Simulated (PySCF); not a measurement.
# From one method to the next for HLaO2

Aim: see what other levels and later steps give for HLaO2.

Computed with PySCF 2.14.0. Level: each script names its method and basis.

4 further runs of the same task are left out: 1 for a known fault of the program, 3 that didn't finish.

**1. Starting geometry**

HLaO2: 4 atoms, charge 0, spin multiplicity 1.

Bond lengths: La1–O2 1.991 Å, La1–O3 2.269 Å, O3–H4 0.986 Å. Angles: O2–La1–O3 110.3°, La1–O3–H4 138.1°.

**2. The run that the others are compared with**

File input.py:

```python
from pyscf import gto, scf
from pyscf.geomopt.geometric_solver import optimize

mol = gto.M(
    atom='La 0.0451 -0.0837 -0.2297; O 1.5967 0.2709 0.9669; O -1.8989 0.3866 0.8428; H -2.1881 0.714 1.7263',
    basis='sbkjc',
    ecp={'La': 'sbkjc', 'O': 'sbkjc'},
    charge=0,
    spin=0,
    verbose=4,
)
mf = scf.UHF(mol)
mf.level_shift = 0.3
mf.kernel()
mol_eq = optimize(mf, maxsteps=30)
print('optimised geometry (angstrom)')
print(mol_eq.tostring('raw'))
print('orbital energies (hartree):', [e[max(0, n-3):n+3].round(4) for e, n in zip(mf.mo_energy, mol.nelec)])
```

The run is started by

```bash
> OMP_NUM_THREADS=1 python input.py
```

The program printed:

```text
PySCF version 2.14.0

[INPUT] verbose = 4
[INPUT] num. atoms = 4
[INPUT] num. electrons = 24
[INPUT] charge = 0
[INPUT] spin (= nelec alpha-beta = 2S) = 0
[INPUT] symmetry False subgroup None
[INPUT] Mole.unit = angstrom
[INPUT] Symbol           X                Y                Z      unit          X                Y                Z       unit  Magmom
[INPUT]  1 La     0.045100000000  -0.083700000000  -0.229700000000 AA    0.085226648218  -0.158170076626  -0.434070090813 Bohr   0.0
[INPUT]  2 O      1.596700000000   0.270900000000   0.966900000000 AA    3.017325703093   0.511926807145   1.827176189842 Bohr   0.0
[INPUT]  3 O     -1.898900000000   0.386600000000   0.842800000000 AA   -3.588400937937   0.730568119757   1.592661177783 Bohr   0.0
[INPUT]  4 H     -2.188100000000   0.714000000000   1.726300000000 AA   -4.134909733161   1.349264452939   3.262234208837 Bohr   0.0

nuclear repulsion = 44.30449718535
number of shells = 21
number of NR pGTOs = 96
number of NR cGTOs = 49
basis = sbkjc
ecp = {'La': 'sbkjc', 'O': 'sbkjc'}

******** <class 'pyscf.scf.uhf.UHF'> ********
method = UHF
initial guess = minao
damping factor = 0
level_shift factor = 0.3
DIIS = <class 'pyscf.scf.diis.CDIIS'>
diis_start_cycle = 1
diis_space = 8
diis_damp = 0
SCF conv_tol = 1e-09
SCF conv_tol_grad = None
SCF max_cycles = 50
direct_scf = True
direct_scf_tol = 1e-13
number electrons alpha = 12  beta = 12
Set gradient conv threshold to 3.16228e-05
init E= -59.819534876618
[... the frontier-level lines of each cycle are left out ...]
cycle= 1 E= -62.8149614408351  delta_E=   -3  |g|= 0.572  |ddm|=  3.2
cycle= 2 E= -63.0044922820489  delta_E= -0.19  |g|= 0.344  |ddm|= 0.764
cycle= 3 E= -63.0634914813381  delta_E= -0.059  |g|= 0.0855  |ddm|= 0.248
cycle= 4 E= -63.0749370327609  delta_E= -0.0114  |g|= 0.0424  |ddm|= 0.146
cycle= 5 E= -63.0800065957939  delta_E= -0.00507  |g|= 0.0279  |ddm|= 0.105
cycle= 6 E= -63.0825987021565  delta_E= -0.00259  |g|= 0.0177  |ddm|= 0.088
cycle= 7 E= -63.0836336645951  delta_E= -0.00103  |g|= 0.00955  |ddm|= 0.0604
cycle= 8 E= -63.0839636468634  delta_E= -0.00033  |g|= 0.0051  |ddm|= 0.0344
cycle= 9 E= -63.0840659413646  delta_E= -0.000102  |g|= 0.00286  |ddm|= 0.018
cycle= 10 E= -63.0840948398315  delta_E= -2.89e-05  |g|= 0.00155  |ddm|= 0.00805
cycle= 11 E= -63.0841047732827  delta_E= -9.93e-06  |g|= 0.000807  |ddm|= 0.00503
cycle= 12 E= -63.0841075847784  delta_E= -2.81e-06  |g|= 0.00041  |ddm|= 0.00281
cycle= 13 E= -63.0841082735082  delta_E= -6.89e-07  |g|= 0.000211  |ddm|= 0.00141
cycle= 14 E= -63.0841084404528  delta_E= -1.67e-07  |g|= 0.000105  |ddm|= 0.00067
cycle= 15 E= -63.084108480354  delta_E= -3.99e-08  |g|= 5.36e-05  |ddm|= 0.000317
cycle= 16 E= -63.0841084902602  delta_E= -9.91e-09  |g|= 2.78e-05  |ddm|= 0.000157
cycle= 17 E= -63.0841084927519  delta_E= -2.49e-09  |g|= 1.42e-05  |ddm|= 7.97e-05
cycle= 18 E= -63.0841084933877  delta_E= -6.36e-10  |g|= 7.41e-06  |ddm|= 4.19e-05
Extra cycle  E= -63.0841084935714  delta_E= -1.84e-10  |g|= 3.96e-06  |ddm|= 2.74e-05
converged SCF energy = -63.0841084935714  <S^2> = 3.1042635e-09  2S+1 = 1
Create scanner for <class 'pyscf.grad.uhf.Gradients'>
Create scanner for <class 'pyscf.scf.uhf.UHF'>
input.py

Current date and time:

#|     Arguments passed to driver run_optimizer():      |#
logIni                    <dir>
maxiter                   30
----------------------------------------------------------
Custom engine selected.
Bonds will be generated from interatomic distances less than 1.20 times sum of covalent radii
12 internal coordinates being used (instead of 12 Cartesians)
Internal coordinate system (atoms numbered from 1):
Distance 1-2
Distance 1-3
Distance 3-4
Angle 2-1-3
Angle 1-3-4
Dihedral 2-1-3-4
Translation-X 1-4
Translation-Y 1-4
Translation-Z 1-4
Rotation-A 1-4
Rotation-B 1-4
Rotation-C 1-4
> ===== Optimization Info: ====
> Job type: Energy minimization
> Maximum number of optimization cycles: 30
> Initial / maximum trust radius (Angstrom): 0.100 / 0.300
> Convergence Criteria:
> Will converge when all 5 criteria are reached:
>  |Delta-E| < 1.00e-06
>  RMS-Grad  < 3.00e-04
>  Max-Grad  < 4.50e-04
>  RMS-Disp  < 1.20e-03
>  Max-Disp  < 1.80e-03
> === End Optimization Info ===

Geometry optimization cycle 1
Cartesian coordinates (Angstrom)
 Atom        New coordinates             dX        dY        dZ
  La   0.045100  -0.083700  -0.229700    0.000000  0.000000  0.000000
   O   1.596700   0.270900   0.966900    0.000000  0.000000  0.000000
   O  -1.898900   0.386600   0.842800    0.000000  0.000000  0.000000
   H  -2.188100   0.714000   1.726300    0.000000  0.000000  0.000000

WARN: Mole.unit (angstrom) is changed to Bohr

New geometry
   1 La     0.045100000000  -0.083700000000  -0.229700000000 AA    0.085226648218  -0.158170076626  -0.434070090813 Bohr
   2 O      1.596700000000   0.270900000000   0.966900000000 AA    3.017325703093   0.511926807145   1.827176189842 Bohr
   3 O     -1.898900000000   0.386600000000   0.842800000000 AA   -3.588400937937   0.730568119757   1.592661177783 Bohr
   4 H     -2.188100000000   0.714000000000   1.726300000000 AA   -4.134909733161   1.349264452939   3.262234208837 Bohr

******** <class 'pyscf.scf.hf.UHF_Scanner'> ********
method = UHF_Scanner
initial guess = minao
damping factor = 0
level_shift factor = 0.3
DIIS = <class 'pyscf.scf.diis.CDIIS'>
diis_start_cycle = 1
diis_space = 8
diis_damp = 0
SCF conv_tol = 1e-09
SCF conv_tol_grad = None
SCF max_cycles = 50
direct_scf = True
direct_scf_tol = 1e-13
number electrons alpha = 12  beta = 12
Set gradient conv threshold to 3.16228e-05
init E= -63.0841084935714
cycle= 1 E= -63.084108493602  delta_E= -3.06e-11  |g|= 3.18e-06  |ddm|= 5.71e-06
Extra cycle  E= -63.0841084936316  delta_E= -2.96e-11  |g|= 2.49e-06  |ddm|= 7.19e-06
converged SCF energy = -63.0841084936316  <S^2> = 2.1763746e-09  2S+1 = 1

******** <class 'pyscf.grad.rhf.Gradients_Scanner'> for <class 'pyscf.scf.hf.UHF_Scanner'> ********
unit = Eh/Bohr
--------------- UHF_Scanner gradients ---------------
         x                y                z
0 La     0.0025252368    -0.0026983131    -0.0072618871
1 O     0.0036399217     0.0016671133     0.0051555091
2 O    -0.0035317018    -0.0095258453    -0.0272437113
3 H    -0.0026334567     0.0105570450     0.0293500893
----------------------------------------------
cycle 1: E = -63.0841084936  dE = -63.0841  norm(grad) = 0.0439801
Step    0 : Gradient = 2.199e-02/3.130e-02 (rms/max) Energy = -63.0841084936
Hessian Eigenvalues: 2.30000e-02 5.00000e-02 5.00000e-02 ... 1.60000e-01 2.50000e-01 5.03131e-01

Geometry optimization cycle 2
Cartesian coordinates (Angstrom)
 Atom        New coordinates             dX        dY        dZ
[... 142 lines left out ...]

******** <class 'pyscf.scf.hf.UHF_Scanner'> ********
method = UHF_Scanner
initial guess = minao
damping factor = 0
level_shift factor = 0.3
DIIS = <class 'pyscf.scf.diis.CDIIS'>
diis_start_cycle = 1
diis_space = 8
diis_damp = 0
SCF conv_tol = 1e-09
SCF conv_tol_grad = None
SCF max_cycles = 50
direct_scf = True
direct_scf_tol = 1e-13
number electrons alpha = 12  beta = 12
Set gradient conv threshold to 3.16228e-05
init E= -63.0887945995155
cycle= 1 E= -63.0888321896263  delta_E= -3.76e-05  |g|= 0.000781  |ddm|= 0.00359
cycle= 2 E= -63.0888331018945  delta_E= -9.12e-07  |g|= 0.000434  |ddm|= 0.0012
cycle= 3 E= -63.0888335056131  delta_E= -4.04e-07  |g|= 0.000211  |ddm|= 0.000929
cycle= 4 E= -63.0888336099592  delta_E= -1.04e-07  |g|= 0.000106  |ddm|= 0.000469
cycle= 5 E= -63.0888336425866  delta_E= -3.26e-08  |g|= 5.66e-05  |ddm|= 0.000274
cycle= 6 E= -63.0888336533098  delta_E= -1.07e-08  |g|= 2.95e-05  |ddm|= 0.000168
cycle= 7 E= -63.0888336566127  delta_E= -3.3e-09  |g|= 1.58e-05  |ddm|= 0.0001
cycle= 8 E= -63.0888336574546  delta_E= -8.42e-10  |g|= 8.46e-06  |ddm|= 4.82e-05
Extra cycle  E= -63.0888336577342  delta_E= -2.8e-10  |g|= 4.4e-06  |ddm|= 2.71e-05
converged SCF energy = -63.0888336577342  <S^2> = -1.4210855e-14  2S+1 = 1

******** <class 'pyscf.grad.rhf.Gradients_Scanner'> for <class 'pyscf.scf.hf.UHF_Scanner'> ********
unit = Eh/Bohr
--------------- UHF_Scanner gradients ---------------
         x                y                z
0 La     0.0001251326     0.0000059611     0.0000327170
1 O     0.0000130612    -0.0000183945    -0.0000500158
2 O     0.0000534514    -0.0000796261    -0.0002167059
3 H    -0.0001916451     0.0000920595     0.0002340048
----------------------------------------------
cycle 7: E = -63.0888336577  dE = -3.12367e-06  norm(grad) = 0.000419398
Step    6 : Displace = 2.759e-03/3.785e-03 (rms/max) Trust = 3.000e-01 (=) Grad = 2.097e-04/3.162e-04 (rms/max) E (change) = -63.0888336577 (-3.124e-06) Quality = 1.265
Hessian Eigenvalues: 2.30000e-02 3.12558e-02 4.99994e-02 ... 1.75782e-01 3.26611e-01 6.08436e-01

Geometry optimization cycle 8
Cartesian coordinates (Angstrom)
 Atom        New coordinates             dX        dY        dZ
  La   0.057541  -0.055413  -0.148571   -0.000475 -0.000273 -0.000828
   O   1.752223   0.222346   0.850365   -0.001508  0.000321  0.000707
   O  -1.808774   0.428906   0.973378    0.001157  0.000087  0.000393
   H  -2.446189   0.691961   1.631127    0.000825 -0.000135 -0.000273
New geometry
   1 La     0.057540525928  -0.055413195823  -0.148570503271 AA    0.108735835067  -0.104715763792  -0.280757561370 Bohr
   2 O      1.752222825880   0.222345897286   0.850365422079 AA    3.311221250125   0.420172850790   1.606957753530 Bohr
   3 O     -1.808773879106   0.428906006186   0.973378342720 AA   -3.418087252778   0.810514884872   1.839418483324 Bohr
   4 H     -2.446189472696   0.691961292351   1.631126738471 AA   -4.622628152190   1.307617331344   3.082382810165 Bohr

******** <class 'pyscf.scf.hf.UHF_Scanner'> ********
method = UHF_Scanner
initial guess = minao
damping factor = 0
level_shift factor = 0.3
DIIS = <class 'pyscf.scf.diis.CDIIS'>
diis_start_cycle = 1
diis_space = 8
diis_damp = 0
SCF conv_tol = 1e-09
SCF conv_tol_grad = None
SCF max_cycles = 50
direct_scf = True
direct_scf_tol = 1e-13
number electrons alpha = 12  beta = 12
Set gradient conv threshold to 3.16228e-05
init E= -63.0890747752754
cycle= 1 E= -63.0888337577851  delta_E= 0.000241  |g|= 0.000364  |ddm|= 0.00161
cycle= 2 E= -63.0888339345946  delta_E= -1.77e-07  |g|= 0.000198  |ddm|= 0.000527
cycle= 3 E= -63.0888340002553  delta_E= -6.57e-08  |g|= 0.000126  |ddm|= 0.000346
cycle= 4 E= -63.088834028158  delta_E= -2.79e-08  |g|= 5.5e-05  |ddm|= 0.000233
cycle= 5 E= -63.0888340358813  delta_E= -7.72e-09  |g|= 3.06e-05  |ddm|= 0.000128
cycle= 6 E= -63.0888340385488  delta_E= -2.67e-09  |g|= 1.57e-05  |ddm|= 7.9e-05
cycle= 7 E= -63.0888340394103  delta_E= -8.62e-10  |g|= 8.21e-06  |ddm|= 4.79e-05
Extra cycle  E= -63.0888340396454  delta_E= -2.35e-10  |g|= 4.66e-06  |ddm|= 2.37e-05
converged SCF energy = -63.0888340396454  <S^2> = -1.5987212e-14  2S+1 = 1

******** <class 'pyscf.grad.rhf.Gradients_Scanner'> for <class 'pyscf.scf.hf.UHF_Scanner'> ********
unit = Eh/Bohr
--------------- UHF_Scanner gradients ---------------
         x                y                z
0 La    -0.0000025127     0.0000073645     0.0000202794
1 O    -0.0000124734    -0.0000026589    -0.0000090571
2 O    -0.0000013107     0.0000028842     0.0000082038
3 H     0.0000162968    -0.0000075899    -0.0000194262
----------------------------------------------
cycle 8: E = -63.0888340396  dE = -3.81911e-07  norm(grad) = 3.86575e-05
Step    7 : Displace = 1.238e-03/1.706e-03 (rms/max) Trust = 3.000e-01 (=) Grad = 1.933e-05/2.647e-05 (rms/max) E (change) = -63.0888340396 (-3.819e-07) Quality = 0.977
Hessian Eigenvalues: 2.30000e-02 3.17155e-02 4.99895e-02 ... 1.78252e-01 3.27185e-01 6.23322e-01

Geometry optimization cycle 9
Cartesian coordinates (Angstrom)
 Atom        New coordinates             dX        dY        dZ
  La   0.057548  -0.055435  -0.148632    0.000007 -0.000022 -0.000061
   O   1.752209   0.222351   0.850378   -0.000014  0.000005  0.000013
   O  -1.808809   0.428899   0.973354   -0.000035 -0.000007 -0.000025
   H  -2.446148   0.691985   1.631200    0.000042  0.000024  0.000073
New geometry
   1 La     0.057548020501  -0.055435398376  -0.148631790500 AA    0.108749997758  -0.104757720536  -0.280873377448 Bohr
   2 O      1.752208799925   0.222351042817   0.850378017469 AA    3.311194744911   0.420182574436   1.606981555366 Bohr
   3 O     -1.808809153201   0.428898985489   0.973353723173 AA   -3.418153911155   0.810501617678   1.839371959122 Bohr
   4 H     -2.446147667220   0.691985370069   1.631200049858 AA   -4.622549151290   1.307662831636   3.082521348609 Bohr

******** <class 'pyscf.scf.hf.UHF_Scanner'> ********
method = UHF_Scanner
initial guess = minao
damping factor = 0
level_shift factor = 0.3
DIIS = <class 'pyscf.scf.diis.CDIIS'>
diis_start_cycle = 1
diis_space = 8
diis_damp = 0
SCF conv_tol = 1e-09
SCF conv_tol_grad = None
SCF max_cycles = 50
direct_scf = True
direct_scf_tol = 1e-13
number electrons alpha = 12  beta = 12
Set gradient conv threshold to 3.16228e-05
init E= -63.0888163394191
cycle= 1 E= -63.0888340412367  delta_E= -1.77e-05  |g|= 2.43e-05  |ddm|= 8.87e-05
cycle= 2 E= -63.0888340418561  delta_E= -6.19e-10  |g|= 1.17e-05  |ddm|= 3.18e-05
Extra cycle  E= -63.0888340421083  delta_E= -2.52e-10  |g|= 5.17e-06  |ddm|= 2.71e-05
converged SCF energy = -63.0888340421083  <S^2> = -1.4210855e-14  2S+1 = 1

******** <class 'pyscf.grad.rhf.Gradients_Scanner'> for <class 'pyscf.scf.hf.UHF_Scanner'> ********
unit = Eh/Bohr
--------------- UHF_Scanner gradients ---------------
         x                y                z
0 La    -0.0000003136    -0.0000006215    -0.0000018713
1 O     0.0000010086     0.0000007357     0.0000022106
2 O     0.0000005113    -0.0000011111    -0.0000028344
3 H    -0.0000012063     0.0000009969     0.0000024950
----------------------------------------------
cycle 9: E = -63.0888340421  dE = -2.46287e-09  norm(grad) = 5.3512e-06
Step    8 : Displace = 5.618e-05/6.454e-05 (rms/max) Trust = 3.000e-01 (=) Grad = 2.676e-06/3.087e-06 (rms/max) E (change) = -63.0888340421 (-2.463e-09) Quality = 1.051
Hessian Eigenvalues: 2.30000e-02 3.17155e-02 4.99895e-02 ... 1.78252e-01 3.27185e-01 6.23322e-01
Converged! =D

    #| If this code has benefited your research, please support us by citing: |#
    #| Wang, L.-P.; Song, C.C. (2016) "Geometry optimization made simple with |#
    #| translation and rotation coordinates", J. Chem, Phys. 144, 214108.     |#
    #|                                     |#
optimised geometry (angstrom)
La          0.05754802       -0.05543540       -0.14863179
O           1.75220880        0.22235104        0.85037802
O          -1.80880915        0.42889899        0.97335372
H          -2.44614767        0.69198537        1.63120005
orbital energies (hartree): [array([-0.3584, -0.3559, -0.3434, -0.0203,  0.0152,  0.0339]), array([-0.3584, -0.3559, -0.3434, -0.0203,  0.0152,  0.0339])]
```

It took 27 s on 1 thread of Arm Neoverse N1, shared host; peak memory 0.14 GiB.

In short: at the starting geometry E(SCF) = -63.084108 Eh; the optimisation lowers the energy by 0.129 eV.

Relaxation path:

| step | energy from step 1 (hartree) |
| --- | --- |
| 1 | 0.000000 |
| 2 | -0.001984 |
| 3 | -0.003216 |
| 4 | -0.004538 |
| 5 | -0.004716 |
| 6 | -0.004722 |
| 7 | -0.004725 |
| 8 | -0.004726 |
| 9 | -0.004726 |

Close pairs (by a distance rule), those that changed most:

| bond | before (Å) | after (Å) | change (Å) |
| --- | --- | --- | --- |
| La1–O3 | 2.269 | 2.231 | -0.039 |
| O3–H4 | 0.986 | 0.953 | -0.033 |
| La1–O2 | 1.991 | 1.987 | -0.005 |

(Continued in part 2 of 2.)
